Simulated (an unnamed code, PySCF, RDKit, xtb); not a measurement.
# Solving CH3FSSn, step by step, part 2 of 2

Only the formula CH3FSSn is given. Aim: find the structure of lowest free energy at 298.15 K, then its properties.

xtb, the unnamed code and PySCF; isolated molecules.

## (11) c804a at CCSD(T)/def2-SVP

The input, input.yaml:

```yaml
crystal:
  periodic: [false, false, false]
  atoms:
    - {symbol: C, position_ang: [-0.344787, 0.353125, -0.893640]}
    - {symbol: F, position_ang: [2.137049, -0.664642, -2.124493]}
    - {symbol: S, position_ang: [-1.003341, -0.346843, -2.472844]}
    - {symbol: Sn, position_ang: [1.324157, 1.150792, -2.141816]}
    - {symbol: H, position_ang: [-1.096125, 1.072288, -0.536227]}
    - {symbol: H, position_ang: [-0.173471, -0.440574, -0.153577]}
    - {symbol: H, position_ang: [-0.032659, -1.289408, -2.595500]}
basis:
  gaussian:
    orbitals: def2-SVP
correlation:
  method: ccsd_t
  frozen_orbitals: {C: 1, H: 0, F: 1, Sn: 4, S: 5}
```

Launch:

```
dft run input.yaml --threads 1 --pin off --max-ram 2610MiB --events-out events.jsonl --progress --plain --runs-dir runs
```

The program printed, shortened:

```text
Warning: RAYON_NUM_THREADS=1 ignored (pool sized by the plan → 1); use --threads N
Functional definition: HF
  name "HF"
[...]
933 factors; integrals over basis functions are off by at most 1.3e-3 eV
[...]
mean field -20400.70842609 eV, -749.7122065621 hartree, gradient 3.1e-6 eV, S^2 0.000000; 0 other end points of the search recorded, 0 dependent functions left out
11 core orbitals not correlated: weight in the atoms' cores, before any rotation towards them, 1.000 or more for the frozen orbitals, at most 0.000 for the correlated occupied ones
reference -20400.70842609 eV, -749.7122065621 hartree; 17, 17 occupied and 59, 59 virtual orbitals, 933 factors
second order -15.19663305 eV of doubles, -0.00000000 eV of singles
cycle   1  -15.65303775 eV  change   -4.6e-1 eV  update   1.1e-1
[...]
cycle  10  -16.20582021 eV  change   -1.4e-5 eV  update   3.8e-5
perturbative correction -0.47500959 eV, -0.0174562805 hartree
Total energy: -20417.38925589 eV, -750.3252157506 hartree
```

It took 11 s on 1 thread of Intel Xeon Platinum 8259CL at 2.50GHz (Skylake/Cascade Lake), shared host.

## (12) Putting it together

Energies in kcal/mol from c093a; G adds the thermal terms to the CCSD(T)/def2-SVP + MP2/def2-TZVPP - MP2/def2-SVP energy. The columns left of the relaxed level are at the tight-binding geometries.

```
label                SMILES     spin  GFN2-xTB  HF/STO-3G  r2SCAN-D4/def2-SVP  r2SCAN-D4/def2-SVP, relaxed  HF/def2-SVP  MP2/def2-SVP  CCSD(T)/def2-SVP + MP2/def2-TZVPP - MP2/def2-SVP     G  share at equilibrium     T1
c093a     [CH3][S][Sn][F] ‡  singlet       0.0        0.0                 0.0                          0.0          0.0           0.0                                               0.0   0.0               100.0 %  0.016
c804a  [F][Sn]1[CH2][SH]1 ‡  singlet      34.4       26.7                27.3                         26.4         29.7          25.9                                              23.4  21.4               < 0.1 %  0.014
```

‡ marks the bonded skeleton alone, with all bonds drawn single: no Lewis structure was assigned that passes a check against the bond lengths.

Lowest found: c093a, `[CH3][S][Sn][F]` ‡, a singlet of point group Cs. Bond lengths: C1–S3 1.831 Å, F2–Sn4 1.977 Å, S3–Sn4 2.448 Å, C1–H5 1.099 Å, C1–H6 1.099 Å, C1–H7 1.099 Å. Angles: C1–S3–Sn4 103.4°, F2–Sn4–S3 94.7°, S3–C1–H5 108.5°, S3–C1–H6 110.5°, S3–C1–H7 108.5°, H5–C1–H6 110.1°, H5–C1–H7 109.2°, H6–C1–H7 110.1°.

```xyz
7

C    -0.0689   -1.4210    1.5662
F    -2.4195   -3.2720    1.0228
S     0.0362   -1.5309   -0.2586
Sn   -1.8235   -3.0116   -0.8446
H    -0.2070   -0.3666    1.8440
H    -0.9086   -2.0230    1.9408
H     0.8765   -1.7857    1.9919
```

‡ marks the bonded skeleton alone, with all bonds drawn single: no Lewis structure was assigned that passes a check against the bond lengths.

## (13) Density, orbitals and dipole (PBE0/def2-TZVPD)

The input, input.yaml:

```yaml
crystal:
  periodic: [false, false, false]
  atoms:
    - {symbol: C, position_ang: [-0.068914, -1.420966, 1.566234]}
    - {symbol: F, position_ang: [-2.419534, -3.271994, 1.022766]}
    - {symbol: S, position_ang: [0.036238, -1.530914, -0.258613]}
    - {symbol: Sn, position_ang: [-1.823461, -3.011635, -0.844589]}
    - {symbol: H, position_ang: [-0.207032, -0.366565, 1.843997]}
    - {symbol: H, position_ang: [-0.908635, -2.023011, 1.940850]}
    - {symbol: H, position_ang: [0.876485, -1.785732, 1.991865]}
basis:
  gaussian:
    orbitals: def2-TZVPD
hamiltonian:
  xc: {name: PBE0}
output:
  forces: true
  orbitals: {seedname: orbitals}
```

Launch:

```
dft run input.yaml --threads 1 --pin off --max-ram 2610MiB --events-out events.jsonl --progress --plain --runs-dir runs
```

The program printed, shortened:

```text
Warning: RAYON_NUM_THREADS=1 ignored (pool sized by the plan → 1); use --threads N
Functional definition: PBE0
  name "PBE0"
[...]
1327 factors; their error is unknown
[...]
mean field -20466.35643893 eV, -752.1247265360 hartree, gradient 7.4e-6 eV, S^2 0.000000; 0 other end points of the search recorded, 0 dependent functions left out
[...]
reference -20466.35648216 eV, -752.1247281246 hartree; 28, 28 occupied and 178, 178 virtual orbitals, 1327 factors
Total energy: -20466.35648216 eV, -752.1247281246 hartree
Atom 0 at    -0.068914    -1.420966     1.566234 Å, force     0.027865     0.028346     0.069147 eV/Å
Atom 1 at    -2.419534    -3.271994     1.022766 Å, force     0.036518    -0.007901    -0.343192 eV/Å
Atom 2 at     0.036238    -1.530914    -0.258613 Å, force    -0.308242    -0.216041     0.183406 eV/Å
Atom 3 at    -1.823461    -3.011635    -0.844589 Å, force     0.207795     0.203186     0.427426 eV/Å
Atom 4 at    -0.207032    -0.366565     1.843997 Å, force     0.031735    -0.306779    -0.099080 eV/Å
Atom 5 at    -0.908635    -2.023011     1.940850 Å, force     0.280064     0.203566    -0.096936 eV/Å
Atom 6 at     0.876485    -1.785732     1.991865 Å, force    -0.275735     0.095623    -0.140770 eV/Å
Dipole moment:    -0.030964    -0.053107    -0.282679 e Å
```

Wall time 15 s (1 thread of Intel Xeon Platinum 8259CL at 2.50GHz (Skylake/Cascade Lake), shared host); peak memory 0.55 GiB.

## (14) Frequencies after a tight-binding relaxation (GFN2-xTB)

The input, start.xyz:

```xyz
7
c093a
C     -0.068914    -1.420966     1.566234
F     -2.419534    -3.271994     1.022766
S      0.036238    -1.530914    -0.258613
Sn    -1.823461    -3.011635    -0.844589
H     -0.207032    -0.366565     1.843997
H     -0.908635    -2.023011     1.940850
H      0.876485    -1.785732     1.991865
```

Launch:

```
xtb start.xyz --gfn 2 --ohess tight
```

The program printed, shortened:

```text
* xtb version 6.7.1
[...]
          :  # basis functions                  31          :
[...]
          :  # electrons                        24          :
[...]
          :  Hamiltonian                  GFN2-xTB          :
[...]
          :  net charge                          0          :
          :  unpaired electrons                  0          :
[...]
   *** convergence criteria satisfied after 16 iterations ***
[...]
   *** GEOMETRY OPTIMIZATION CONVERGED AFTER 7 ITERATIONS ***
[...]
   *** convergence criteria satisfied after 3 iterations ***
[...]
         ::                     SUMMARY                     ::
         :::::::::::::::::::::::::::::::::::::::::::::::::::::
         :: total energy             -13.858272918168 Eh    ::
         :: gradient norm              0.000520570978 Eh/a0 ::
         :: HOMO-LUMO gap              2.936934952610 eV    ::
         ::.................................................::
         :: SCC energy               -13.920382561723 Eh    ::
         :: -> isotropic ES            0.012389231787 Eh    ::
         :: -> anisotropic ES          0.002536431971 Eh    ::
         :: -> anisotropic XC          0.003481712428 Eh    ::
         :: -> dispersion             -0.004528658408 Eh    ::
         :: repulsion energy           0.062109643555 Eh    ::
         :: add. restraining           0.000000000000 Eh    ::
         :: total charge              -0.000000000000 e     ::
         :::::::::::::::::::::::::::::::::::::::::::::::::::::
[...]
        12        2.0000           -0.3732126             -10.1556 (HOMO)
        13                         -0.2652822              -7.2187 (LUMO)
[...]
     #   Z          covCN         q      C6AA      α(0)
     1   6 C        3.744    -0.053    21.598     6.630
     2   9 F        0.694    -0.378    13.265     4.300
     3  16 S        1.843    -0.292   153.681    20.865
     4  50 Sn       1.570     0.501   440.737    45.208
     5   1 H        0.925     0.069     2.102     2.267
     6   1 H        0.925     0.085     1.926     2.170
     7   1 H        0.925     0.069     2.102     2.267
[...]
          | TOTAL ENERGY              -13.858272918168 Eh   |
          | TOTAL ENTHALPY            -13.811741784861 Eh   |
          | TOTAL FREE ENERGY         -13.851952767161 Eh   |
          | GRADIENT NORM               0.000520554513 Eh/α |
[...]
```

## (15) Electronic excitations (TD-B3LYP/def2-SVPD)

An in-house driver calls PySCF's response routines at TD-B3LYP/def2-SVPD; it has no typed input.

The program printed:

```text
coarse grid: 32240 points
cycle   1  E = -748.7534187054  dE = -1.951e+01  |g| = 3.306e+00  |ddm| = 9.690e+00
cycle   2  E = -653.2248577439  dE =  9.553e+01  |g| = 1.022e+01  |ddm| = 5.272e+01
cycle   3  E = -751.7240516574  dE = -9.850e+01  |g| = 1.442e+00  |ddm| = 5.205e+01
cycle   4  E = -750.6534106346  dE =  1.071e+00  |g| = 2.280e+00  |ddm| = 3.454e+00
cycle   5  E = -752.1869502038  dE = -1.534e+00  |g| = 1.674e-01  |ddm| = 2.537e+00
cycle   6  E = -752.1911276447  dE = -4.177e-03  |g| = 1.468e-01  |ddm| = 4.351e-01
cycle   7  E = -752.1965139536  dE = -5.386e-03  |g| = 3.181e-02  |ddm| = 1.887e-01
cycle   8  E = -752.1967743082  dE = -2.604e-04  |g| = 1.368e-02  |ddm| = 5.432e-02
cycle   9  E = -752.1968176709  dE = -4.336e-05  |g| = 3.626e-03  |ddm| = 1.932e-02
cycle  10  E = -752.1968212689  dE = -3.598e-06  |g| = 6.456e-04  |ddm| = 5.645e-03
final grid: 64720 points
cycle  11  E = -752.1969055353  dE =  2.567e-08  |g| = 9.217e-04  |ddm| = 4.088e-03
cycle  12  E = -752.1969049536  dE =  5.817e-07  |g| = 1.817e-03  |ddm| = 3.029e-03
cycle  13  E = -752.1969057489  dE = -7.953e-07  |g| = 1.212e-04  |ddm| = 1.876e-03
cycle  14  E = -752.1969057525  dE = -3.601e-09  |g| = 4.194e-05  |ddm| = 2.165e-04
cycle  15  E = -752.1969057530  dE = -4.505e-10  |g| = 5.918e-06  |ddm| = 5.196e-05
converged SCF energy = -752.1969057530

Static polarisability (au): isotropic 79.140, principal 59.537 71.130 106.754

Singlet excitations
state   eV       nm        f      main configurations
  1   3.4756    356.7   0.01488   H-1->L 0.99
  2   3.7422    331.3   0.05204   H->L 0.94
  3   4.7058    263.5   0.00018   H->L+1 0.99
  4   5.0359    246.2   0.03945   H-1->L+1 0.97
  5   5.4213    228.7   0.00569   H-2->L 0.57, H->L+2 0.41
  6   5.5425    223.7   0.03481   H->L+2 0.57, H-2->L 0.40
  7   6.1926    200.2   0.00286   H-3->L 0.99
  8   6.4106    193.4   0.63776   H-1->L+2 0.79

Triplet excitations (Tamm-Dancoff, eV): 2.7457 2.8092 4.4612
```

The roots found:

| excited state | energy (eV) | strength |
| --- | --- | --- |
| 1 | 3.476 | 0.0149 |
| 2 | 3.742 | 0.0520 |
| 3 | 4.706 | 0.0002 |
| 4 | 5.036 | 0.0394 |
| 5 | 5.421 | 0.0057 |
| 6 | 5.543 | 0.0348 |
| 7 | 6.193 | 0.0029 |
| 8 | 6.411 | 0.6378 |

## (16) The cation at the same geometry (PBE0/def2-TZVPD)

input.yaml: that of step 13 with these lines changed.

```diff
@@ -1 +1,4 @@
+basis:
+  gaussian:
+    orbitals: def2-TZVPD
 crystal:
@@ -10,9 +13,7 @@
     - {symbol: H, position_ang: [0.876485, -1.785732, 1.991865]}
-basis:
-  gaussian:
-    orbitals: def2-TZVPD
+total_charge: 1
+magnetization:
+  spin_polarized: true
+  initial_magnetization: 1
 hamiltonian:
   xc: {name: PBE0}
-output:
-  forces: true
-  orbitals: {seedname: orbitals}
```

Launch:

```
dft run input.yaml --threads 1 --pin off --max-ram 2610MiB --events-out events.jsonl --progress --plain --runs-dir runs
```

The program printed:

```text
Warning: RAYON_NUM_THREADS=1 ignored (pool sized by the plan → 1); use --threads N
[... 2 set-up lines as earlier in the session ...]
  parameter a = 0.25
  parameter kappa = 0.804
  parameter beta = 0.06672455060314922
  exchange = (1 - a)*pbe_x(kappa = kappa, mu = beta*pi^2/3) + a*exact_x
  correlation = pbe_c(beta = beta)
1327 factors; their error is unknown
mean field evaluation 1: about -20439.0953 eV, gradient 6.7e1 eV
mean field evaluation 2: about -20212.6588 eV, gradient 1.9e2 eV
mean field evaluation 4: about -20454.2842 eV, gradient 2.1e1 eV
mean field evaluation 8: about -20457.0386 eV, gradient 3.3e-1 eV
mean field evaluation 16: about -20457.1417 eV, gradient 3.4e-3 eV
mean field evaluation 32: about -20457.3118 eV, gradient 2.9e-1 eV
mean field -20457.31283174 eV, -751.7923801016 hartree, gradient 7.8e-6 eV, S^2 0.755905; 2 other end points of the search recorded, 0 dependent functions left out
reference -20457.31287157 eV, -751.7923815655 hartree; 28, 27 occupied and 178, 179 virtual orbitals, 1327 factors
Total energy: -20457.31287157 eV, -751.7923815655 hartree
```

It took 62 s on 1 thread of Intel Xeon Platinum 8259CL at 2.50GHz (Skylake/Cascade Lake), shared host; peak memory 0.95 GiB.

Difference from the parent: 9.04 eV.

## (17) The anion at the same geometry (PBE0/def2-TZVPD)

The input, input.yaml:

```yaml
crystal:
  periodic: [false, false, false]
  atoms:
    - symbol: C
      position_ang: [-0.068914, -1.420966, 1.566234]
    - symbol: F
      position_ang: [-2.419534, -3.271994, 1.022766]
    - symbol: S
      position_ang: [0.036238, -1.530914, -0.258613]
    - symbol: Sn
      position_ang: [-1.823461, -3.011635, -0.844589]
    - symbol: H
      position_ang: [-0.207032, -0.366565, 1.843997]
    - symbol: H
      position_ang: [-0.908635, -2.023011, 1.940850]
    - symbol: H
      position_ang: [0.876485, -1.785732, 1.991865]
basis:
  gaussian:
    orbitals: def2-TZVPD
magnetization:
  spin_polarized: true
  initial_magnetization: 1
scf:
  lower_state_search: "off"
hamiltonian:
  xc: pbe0
total_charge: -1
```

Launch:

```
dft run input.yaml --threads 1 --pin off --max-ram 2610MiB --events-out events.jsonl --progress --plain --runs-dir runs
```

The program printed, shortened:

```text
Warning: RAYON_NUM_THREADS=1 ignored (pool sized by the plan → 1); use --threads N
[... 2 set-up lines as earlier in the session ...]
[...]
1327 factors; their error is unknown
[...]
mean field -20467.22211402 eV, -752.1565395086 hartree, gradient 7.6e-6 eV, S^2 0.755003; 0 other end points of the search recorded, 0 dependent functions left out
reference -20467.22215224 eV, -752.1565409134 hartree; 29, 28 occupied and 177, 178 virtual orbitals, 1327 factors
Total energy: -20467.22215224 eV, -752.1565409134 hartree
Checks for a lower state left out: stability, starts, cluster_reference, orbital_swaps, neighbouring_geometries, increment
```

It took 12 s on 1 thread of Intel Xeon Platinum 8259CL at 2.50GHz (Skylake/Cascade Lake), shared host; peak memory 0.59 GiB.

Parent less the species with the added electron: 0.87 eV.

## (18) The triplet at the same geometry (PBE0/def2-TZVPD)

The input, input.yaml:

```yaml
crystal:
  periodic: [false, false, false]
  atoms:
    - {symbol: C, position_ang: [-0.068914, -1.420966, 1.566234]}
    - {symbol: F, position_ang: [-2.419534, -3.271994, 1.022766]}
    - {symbol: S, position_ang: [0.036238, -1.530914, -0.258613]}
    - {symbol: Sn, position_ang: [-1.823461, -3.011635, -0.844589]}
    - {symbol: H, position_ang: [-0.207032, -0.366565, 1.843997]}
    - {symbol: H, position_ang: [-0.908635, -2.023011, 1.940850]}
    - {symbol: H, position_ang: [0.876485, -1.785732, 1.991865]}
basis:
  gaussian:
    orbitals: def2-TZVPD
magnetization:
  spin_polarized: true
  initial_magnetization: 2
hamiltonian:
  xc: {name: PBE0}
```

Launch:

```
dft run input.yaml --threads 1 --pin off --max-ram 2610MiB --events-out events.jsonl --progress --plain --runs-dir runs
```

The program printed, shortened:

```text
Warning: RAYON_NUM_THREADS=1 ignored (pool sized by the plan → 1); use --threads N
[... 7 set-up lines as earlier in the session ...]
1327 factors; their error is unknown
mean field evaluation 1: about -20451.0274 eV, gradient 4.7e1 eV
mean field evaluation 2: about -20396.3229 eV, gradient 1.1e2 eV
mean field evaluation 4: about -20463.2319 eV, gradient 7.7e0 eV
mean field evaluation 8: about -20463.4804 eV, gradient 2.3e-1 eV
mean field evaluation 16: about -20463.5804 eV, gradient 2.5e-3 eV
mean field evaluation 32: about -20463.5804 eV, gradient 1.8e-5 eV
mean field -20463.58044636 eV, -752.0227106908 hartree, gradient 4.8e-6 eV, S^2 2.009151; 2 other end points of the search recorded, 0 dependent functions left out
reference -20463.58048739 eV, -752.0227121986 hartree; 29, 27 occupied and 177, 179 virtual orbitals, 1327 factors
Total energy: -20463.58048739 eV, -752.0227121986 hartree
```

Wall time 51 s (1 thread of Intel Xeon Platinum 8259CL at 2.50GHz (Skylake/Cascade Lake), shared host); peak memory 0.95 GiB.

It lies 2.78 eV above the singlet.

## (19) Stability of the closed-shell solution (PBE0/def2-SVP)

The input, input.py:

```python
from pyscf import gto, dft

mol = gto.M(
    atom=[
    ('C', (-0.068914, -1.420966, 1.566234)),
    ('F', (-2.419534, -3.271994, 1.022766)),
    ('S', (0.036238, -1.530914, -0.258613)),
    ('Sn', (-1.823461, -3.011635, -0.844589)),
    ('H', (-0.207032, -0.366565, 1.843997)),
    ('H', (-0.908635, -2.023011, 1.940850)),
    ('H', (0.876485, -1.785732, 1.991865)),
],
    charge=0,
    ecp={'Sn': 'def2-svp'},
    basis='def2-svp',
    verbose=3,
    max_memory=1860,
    spin=0,
)

myscf = dft.RKS(mol, xc='pbe0')
myscf = myscf.density_fit(auxbasis='def2-universal-jkfit')
myscf.grids.level = 3
myscf.max_cycle = 100
myscf.kernel()
if not myscf.converged:
    myscf = myscf.newton().run(myscf.mo_coeff, myscf.mo_occ)

etot = myscf.e_tot
print('E = %.10f Eh' % etot)
mo_i, mo_e, stable_i, stable_e = myscf.stability(internal=True, external=True, return_status=True)
print('stable: internal', stable_i, 'external', stable_e)
```

Launch:

```
OMP_NUM_THREADS=1 python input.py
```

The program printed:

```text
converged SCF energy = -751.803611172123
E = -751.8036111721 Eh
<class 'pyscf.df.df_jk.DFRKS'> wavefunction is stable in the internal stability analysis
<class 'pyscf.df.df_jk.DFRKS'> wavefunction is stable in the real -> complex stability analysis
<class 'pyscf.df.df_jk.DFRKS'> wavefunction is stable in the RHF/RKS -> UHF/UKS stability analysis
stable: internal True external True
```

## (20) Outcome

This closing draws on all 2 parts.

| quantity | value |
| --- | --- |
| lowest structure found | [CH3][S][Sn][F] ‡, singlet, Cs |
| next finalist | [F][Sn]1[CH2][SH]1 ‡, singlet, 21.4 kcal/mol higher in G |
| share at equilibrium, among the finalists | 100.0 % |
| funnel | 84 starts, 69 minima at GFN2-xTB, 7 screening runs, 3 relaxed, 2 ranked |
| harmonic wavenumbers, lowest and highest (r2SCAN-D4/def2-SVP) | 105 and 3173 cm⁻¹ |
| rotational constants, same geometry | 0.1732, 0.06689, 0.0487 cm⁻¹ |
| dipole moment (PBE0/def2-TZVPD) | 1.39 D |
| HOMO energy (PBE0/def2-TZVPD) | -7.14 eV |
| LUMO energy (PBE0/def2-TZVPD) | -2.55 eV |
| HOMO–LUMO gap (PBE0/def2-TZVPD) | 4.59 eV |
| lowest excitation (TD-B3LYP/def2-SVPD) | 3.48 eV (f = 0.015) |
| strongest of the states computed, same level | 6.41 eV (f = 0.638) |
| lowest triplet excitation, same level, Tamm-Dancoff | 2.75 eV |
| vertical ionisation energy | 9.04 eV |
| vertical electron affinity | 0.87 eV |
| vertical triplet less singlet | +2.78 eV |

**Reading.** The lowest structure found is `[CH3][S][Sn][F]` ‡. The margin of 21.4 kcal/mol over the next finalist is beyond the usual error of the last level; it says nothing of structures that weren't ranked. GFN2-xTB, HF/STO-3G, r2SCAN-D4/def2-SVP, r2SCAN-D4/def2-SVP, relaxed, HF/def2-SVP and MP2/def2-SVP already put its bonding pattern lowest among the structures in one piece. Spin-orbit coupling, which matters for elements this heavy, is left out. One minimum inside the window was never screened. Lowest found is not proven lowest: the search is finite, and each finalist counts with one conformer. Patterns outside the rules of the enumeration were met only by chance.

‡ marks the bonded skeleton alone, with all bonds drawn single: no Lewis structure was assigned that passes a check against the bond lengths.
